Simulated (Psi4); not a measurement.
# SnH2ClO (SMILES [OH][SnH][Cl]): UB3LYP/def2-TZVPD (density fitting, core potential, sweep point 5)

What is the vertical electron affinity of SnH2ClO at UB3LYP/def2-TZVPD (density fitting, core potential, sweep point 5)? 

The results are computed with Psi4 1.11.

4 further runs of the same task are left out: 4 set aside as unsound or not needed.

### Step 1. The molecule

SnH2ClO has 5 atoms, charge 0, and is taken as a doublet. SMILES: `[OH][SnH][Cl]`. The shape is that of a PBE0-D4/def2-TZVP optimisation. This is one conformer, not always the lowest.

Bond lengths: O1–Sn2 1.964 Å, Sn2–Cl3 2.353 Å, O1–H4 0.962 Å, Sn2–H5 1.737 Å. Angles: O1–Sn2–Cl3 105.0°, O1–Sn2–H5 104.0°, Cl3–Sn2–H5 108.1°, Sn2–O1–H4 113.5°.

### Step 2. A single-point energy at UB3LYP/def2-TZVPD (density fitting, core potential, sweep point 5)

File clh2osn.inp:

```
memory 1600 mb

molecule geom {
  0 2
  O     -1.283600     0.069700    -0.537300
  Sn     0.678700     0.118800    -0.475700
  Cl     1.263300    -1.237700     1.355600
  H     -1.653300    -0.790500    -0.318200
  H      1.044700     1.766200    -0.065800
  symmetry c1
}

set basis def2-TZVPD
set reference uks
set puream true
set scf_type df
set dft_radial_points 99
set dft_spherical_points 590
set d_convergence 1e-06
set e_convergence 1e-06
set maxiter 150

energy("b3lyp")
```

Command:

```
psi4 -n 1 clh2osn.inp clh2osn.out
```

clh2osn.out:

```text
Psi4 1.11 release

   => Loading Basis Set <=

    Name: DEF2-TZVPD
    Role: ORBITAL
    Keyword: BASIS

    !!!  WARNING: ECP capability is in beta. Please check occupations closely.  !!!

         ---------------------------------------------------------
                                   SCF
                              UKS Reference
                        1 Threads,   1525 MiB Core
         ---------------------------------------------------------

  ==> Geometry <==

    Molecular point group: c1
    Full point group: C1

    Geometry (in Angstrom), charge = 0, multiplicity = 2:

       Center              X                  Y                   Z               Mass
    ------------   -----------------  -----------------  -----------------  -----------------
         O           -1.887535465930     0.225519844437    -0.429626476549    15.994914619570
         SN           0.074764534070     0.274619844437    -0.368026476549   119.902201630000
         CL           0.659364534070    -1.081880155563     1.463273523451    34.968852682000
         H           -2.257235465930    -0.634680155563    -0.210526476549     1.007825032230
         H            0.440764534070     1.922019844437     0.041873523451     1.007825032230

  Running in c1 symmetry.

  Rotational constants: A =      0.31483  B =      0.09566  C =      0.07503 [cm^-1]
  Rotational constants: A =   9438.31309  B =   2867.91366  C =   2249.39658 [MHz]
  Nuclear repulsion =  175.205929457982222

  Charge       = 0
  Multiplicity = 2
  Electrons    = 49
  Nalpha       = 25
  Nbeta        = 24

  ==> Algorithm <==

  SCF Algorithm Type is DF.
  DIIS enabled.
  MOM disabled.
  Fractional occupation disabled.
  Guess Type is SAD.
  Energy threshold   = 1.00e-06
  Density threshold  = 1.00e-06
  Integral threshold = 1.00e-12

  ==> Primary Basis <==

  Basis Set: DEF2-TZVPD
    Blend: DEF2-TZVPD
    Number of shells: 58
    Number of basis functions: 160
    Number of Cartesian functions: 182
    Spherical Harmonics?: true
    Max angular momentum: 3

  Core potential: DEF2-TZVPD
    Number of shells: 4
    Number of ECP primitives: 18
    Number of ECP core electrons: 28
    Max angular momentum: 3

  ==> DFT Potential <==

   => LibXC <=

    Version 7.1.2

   => Composite Functional: B3LYP <=

    B3LYP Hyb-GGA Exchange-Correlation Functional

    Deriv               =              1
    GGA                 =           TRUE
    Meta                =          FALSE

    Exchange Hybrid     =           TRUE
    MP2 Hybrid          =          FALSE

   => Exchange Functionals <=

    0.0800   Slater exchange
    0.7200         Becke 88

   => Exact (HF) Exchange <=

    0.2000               HF

   => Correlation Functionals <=

    0.1900   Vosko, Wilk & Nusair (VWN5_RPA)
    0.8100   Lee, Yang & Parr

   => LibXC Density Thresholds  <==

    XC_HYB_GGA_XC_B3LYP:  1.00E-15

   => Molecular Quadrature <=

    Radial Scheme          =       TREUTLER
    Pruning Scheme         =           NONE
    Nuclear Scheme         =       TREUTLER

    Blocking Scheme        =         OCTREE
    BS radius alpha        =              1
    Pruning alpha          =              1
    Radial Points          =             99
    Spherical Points       =            590
    Total Points           =         281654
    Total Blocks           =           2139
    Max Points             =            256
    Max Functions          =            155
    Weights Tolerance      =       1.00E-15

   => Loading Basis Set <=

    Name: (DEF2-TZVPD AUX)
    Role: JKFIT
    Keyword: DF_BASIS_SCF

  ==> Integral Setup <==

  DFHelper Memory: AOs need 0.094 GiB; user supplied 0.108 GiB.
  SCF_SUBTYPE=INCORE selected. In-core MEM_DF algorithm will be used.
  Using in-core AOs.

  ==> MemDFJK: Density-Fitted J/K Matrices <==

    J tasked:                   Yes
    K tasked:                   Yes
    wK tasked:                   No
    Memory [MiB]:               110
    Algorithm:                 Core
    Schwarz Cutoff:           1E-12
    Mask sparsity (%):       2.1328
    Fitting Condition:        1E-10

   => Auxiliary Basis Set <=

  Basis Set: (DEF2-TZVPD AUX)
    Blend: DEF2-UNIVERSAL-JKFIT
    Number of shells: 121
    Number of basis functions: 459
    Number of Cartesian functions: 597
    Spherical Harmonics?: true
    Max angular momentum: 5

  Cached 100.0% of DFT collocation blocks in 1.010 [GiB].

  Minimum eigenvalue in the overlap matrix is 4.2205926952E-04.
  Reciprocal condition number of the overlap matrix is 5.7528645955E-05.
    Using symmetric orthogonalization.

  ==> Pre-Iterations <==

  SCF Guess: Superposition of Atomic Densities via on-the-fly atomic UHF (no occupation information).

   -------------------------
    Irrep   Nso     Nmo
   -------------------------
     A        160     160
   -------------------------
    Total     160     160
   -------------------------

  ==> Iterations <==

                           Total Energy        Delta E     RMS |[F,P]|

   @DF-UKS iter SAD:  -749.70103368723881   -7.49701e+02   0.00000e+00
   @DF-UKS iter   1:  -750.60590815146156   -9.04874e-01   6.80949e-03 ADIIS/DIIS
   @DF-UKS iter   2:  -747.66353996277610    2.94237e+00   1.49376e-02 ADIIS/DIIS
   @DF-UKS iter   3:  -750.98428532419871   -3.32075e+00   3.22490e-03 ADIIS/DIIS
   @DF-UKS iter   4:  -751.08750054034203   -1.03215e-01   1.18436e-03 ADIIS/DIIS
   @DF-UKS iter   5:  -751.09874868433349   -1.12481e-02   3.84178e-04 ADIIS/DIIS
   @DF-UKS iter   6:  -751.10041067271447   -1.66199e-03   1.55709e-04 ADIIS/DIIS
   @DF-UKS iter   7:  -751.10067177502833   -2.61102e-04   4.90332e-05 DIIS
   @DF-UKS iter   8:  -751.10070455695950   -3.27819e-05   1.34829e-05 DIIS
   @DF-UKS iter   9:  -751.10070726026049   -2.70330e-06   3.54771e-06 DIIS
   @DF-UKS iter  10:  -751.10070752534307   -2.65083e-07   9.97435e-07 DIIS
  Energy and wave function converged.

  ==> Post-Iterations <==

   Electrons on quadrature grid:
      Nalpha   =   25.0000002116 ; deviation = 2.116e-07
      Nbeta    =   24.0000002095 ; deviation = 2.095e-07
      Ntotal   =   49.0000004211 ; deviation = 4.211e-07

   @Spin Contamination Metric:   4.419042268E-03
   @S^2 Expected:                7.500000000E-01
   @S^2 Observed:                7.544190423E-01
   @S   Expected:                5.000000000E-01
   @S   Observed:                5.000000000E-01

    Orbital Energies [Eh]
    ---------------------

    Alpha Occupied:

       1A   -101.511991     2A    -19.141033     3A     -9.444665
       4A     -7.204210     5A     -7.199084     6A     -7.198572
       7A     -5.134694     8A     -3.477262     9A     -3.474792
      10A     -3.472327    11A     -1.076567    12A     -1.062009
      13A     -1.058605    14A     -1.056025    15A     -1.055010
      16A     -0.975392    17A     -0.806098    18A     -0.542023
      19A     -0.457406    20A     -0.383231    21A     -0.362967
      22A     -0.349238    23A     -0.326860    24A     -0.320664
      25A     -0.244909

    Alpha Virtual:

      26A     -0.036122    27A     -0.034533    28A     -0.006417
      29A      0.017331    30A      0.039105    31A      0.046516
      32A      0.048984    33A      0.060181    34A      0.068911
      35A      0.076600    36A      0.080527    37A      0.096292
      38A      0.105060    39A      0.116937    40A      0.121642
      41A      0.131555    42A      0.150378    43A      0.157137
      44A      0.175975    45A      0.185289    46A      0.198961
      47A      0.205049    48A      0.218036    49A      0.219534
      50A      0.238516    51A      0.240977    52A      0.255797
      53A      0.271202    54A      0.291743    55A      0.307341
      56A      0.311211    57A      0.322268    58A      0.338394
      59A      0.352848    60A      0.361709    61A      0.381991
      62A      0.383783    63A      0.420657    64A      0.428873
      65A      0.453224    66A      0.493977    67A      0.496738
      68A      0.530705    69A      0.548314    70A      0.553765
      71A      0.578064    72A      0.602098    73A      0.614888
      74A      0.615708    75A      0.631416    76A      0.655573
      77A      0.678951    78A      0.698675    79A      0.757720
      80A      0.772189    81A      0.792222    82A      0.794651
      83A      0.828034    84A      0.880949    85A      0.906192
      86A      0.908257    87A      0.924880    88A      0.971657
      89A      0.998958    90A      1.001778    91A      1.040755
      92A      1.072019    93A      1.140557    94A      1.188236
      95A      1.212381    96A      1.230908    97A      1.257258
      98A      1.376286    99A      1.588128   100A      1.672137
     101A      1.704217   102A      1.718243   103A      1.768742
     104A      1.807786   105A      1.917735   106A      1.927031
     107A      1.966683   108A      1.978336   109A      2.008427
     110A      2.028192   111A      2.072219   112A      2.082386
     113A      2.087614   114A      2.088844   115A      2.102278
     116A      2.123636   117A      2.133437   118A      2.182381
     119A      2.275962   120A      2.317051   121A      2.335733
     122A      2.353551   123A      2.381241   124A      2.408238
     125A      2.431175   126A      2.467488   127A      2.496943
     128A      2.523235   129A      2.540157   130A      2.572961
     131A      2.645193   132A      2.774157   133A      2.779166
     134A      2.870961   135A      3.006633   136A      3.295979
     137A      3.599249   138A      3.862013   139A      5.116664
     140A      5.152401   141A      5.206489   142A      5.278778
     143A      5.417521   144A      5.436581   145A      6.204895
     146A      6.420431   147A      6.468191   148A      6.482785
     149A      6.731123   150A      7.020333   151A     10.755358
     152A     10.782336   153A     10.983848   154A     25.273524
     155A     36.355327   156A     36.853843   157A     36.973780
     158A     37.031173   159A     43.616574   160A    112.870521

    Beta Occupied:

       1A   -101.510997     2A    -19.137135     3A     -9.443779
       4A     -7.201997     5A     -7.198033     6A     -7.197806
       7A     -5.132499     8A     -3.474988     9A     -3.472055
      10A     -3.471574    11A     -1.072952    12A     -1.058903
      13A     -1.054623    14A     -1.053554    15A     -1.052020
      16A     -0.967195    17A     -0.800436    18A     -0.531027
      19A     -0.447455    20A     -0.364274    21A     -0.348636
      22A     -0.339071    23A     -0.319405    24A     -0.317810

    Beta Virtual:

      25A     -0.159258    26A     -0.028248    27A     -0.027881
      28A     -0.001972    29A      0.029332    30A      0.040328
      31A      0.047552    32A      0.051487    33A      0.063031
      34A      0.071751    35A      0.078242    36A      0.081852
      37A      0.099340    38A      0.108673    39A      0.119882
      40A      0.124265    41A      0.133751    42A      0.152509
      43A      0.158675    44A      0.178759    45A      0.188496
      46A      0.200399    47A      0.206374    48A      0.221187
      49A      0.223783    50A      0.240490    51A      0.248382
      52A      0.257746    53A      0.276530    54A      0.296101
      55A      0.309337    56A      0.315315    57A      0.324971
      58A      0.344616    59A      0.357206    60A      0.367589
      61A      0.386607    62A      0.389463    63A      0.429512
      64A      0.434341    65A      0.456683    66A      0.498169
      67A      0.500635    68A      0.536329    69A      0.551657
      70A      0.555019    71A      0.582757    72A      0.606958
      73A      0.616744    74A      0.619295    75A      0.634009
      76A      0.660262    77A      0.684214    78A      0.705488
      79A      0.761307    80A      0.782651    81A      0.798022
      82A      0.799633    83A      0.833560    84A      0.889171
      85A      0.912301    86A      0.913321    87A      0.933455
      88A      0.981419    89A      1.007323    90A      1.008371
      91A      1.048777    92A      1.079904    93A      1.151827
      94A      1.199209    95A      1.223478    96A      1.238906
      97A      1.262146    98A      1.380443    99A      1.591041
     100A      1.679780   101A      1.726596   102A      1.742834
     103A      1.771284   104A      1.815665   105A      1.919173
     106A      1.929102   107A      1.970710   108A      1.981126
     109A      2.012876   110A      2.034710   111A      2.076707
     112A      2.085423   113A      2.089379   114A      2.093616
     115A      2.109760   116A      2.126779   117A      2.136897
     118A      2.196160   119A      2.285883   120A      2.320475
     121A      2.341237   122A      2.355527   123A      2.388422
     124A      2.413858   125A      2.435752   126A      2.472114
     127A      2.503255   128A      2.527553   129A      2.543083
     130A      2.578706   131A      2.653169   132A      2.784576
     133A      2.795807   134A      2.881814   135A      3.012252
     136A      3.302577   137A      3.606495   138A      3.865313
     139A      5.123500   140A      5.159929   141A      5.214960
     142A      5.286766   143A      5.423489   144A      5.439925
     145A      6.210322   146A      6.433624   147A      6.480245
     148A      6.489842   149A      6.740632   150A      7.024214
     151A     10.757627   152A     10.783182   153A     10.986711
     154A     25.275035   155A     36.355721   156A     36.856475
     157A     36.974484   158A     37.032067   159A     43.620491
     160A    112.857271

    Final Occupation by Irrep:
              A
    DOCC [    24 ]
    SOCC [     1 ]
    NA   [    25 ]
    NB   [    24 ]

  @DF-UKS Final Energy:  -751.10070752534307

   => Energetics <=

    Nuclear Repulsion Energy =            175.2059294579822222
    One-Electron Energy =               -1466.3372149665242432
    Two-Electron Energy =                 585.0871462315482177
    DFT Exchange-Correlation Energy =     -45.0565682483492438
    Empirical Dispersion Energy =           0.0000000000000000
    VV10 Nonlocal Energy =                  0.0000000000000000
    Total Energy =                       -751.1007075253430685

  UHF NO Occupations:
  HONO-2 :   23  A 1.9994412
  HONO-1 :   24  A 1.9986788
  HONO-0 :   25  A 1.0000000
  LUNO+0 :   26  A 0.0013212
  LUNO+1 :   27  A 0.0005588
  LUNO+2 :   28  A 0.0002067
  LUNO+3 :   29  A 0.0000331

Computation Completed

Properties will be evaluated at   0.000000,   0.000000,   0.000000 [a0]

Properties computed using the SCF density matrix

 Multipole Moments:

 ------------------------------------------------------------------------------------
     Multipole            Electronic (a.u.)      Nuclear  (a.u.)        Total (a.u.)
 ------------------------------------------------------------------------------------

 L = 1.  Multiply by 2.5417464519 to convert [e a0] to [Debye]
 Dipole X            :          7.8670098           -7.6774618            0.1895480
 Dipole Y            :         17.5701506          -17.4966484            0.0735022
 Dipole Z            :        -25.5521636           24.8941231           -0.6580405
 Magnitude           :                                                    0.6887295

 ------------------------------------------------------------------------------------

	total time  =         16 seconds =       0.27 minutes

    Psi4 run time: 0:00:15.59
```

Wall time 17 s (1 thread of Intel Xeon 6975P-C (Granite Rapids), shared host); peak memory 1.3 GiB.

[end of part 1 of 2]
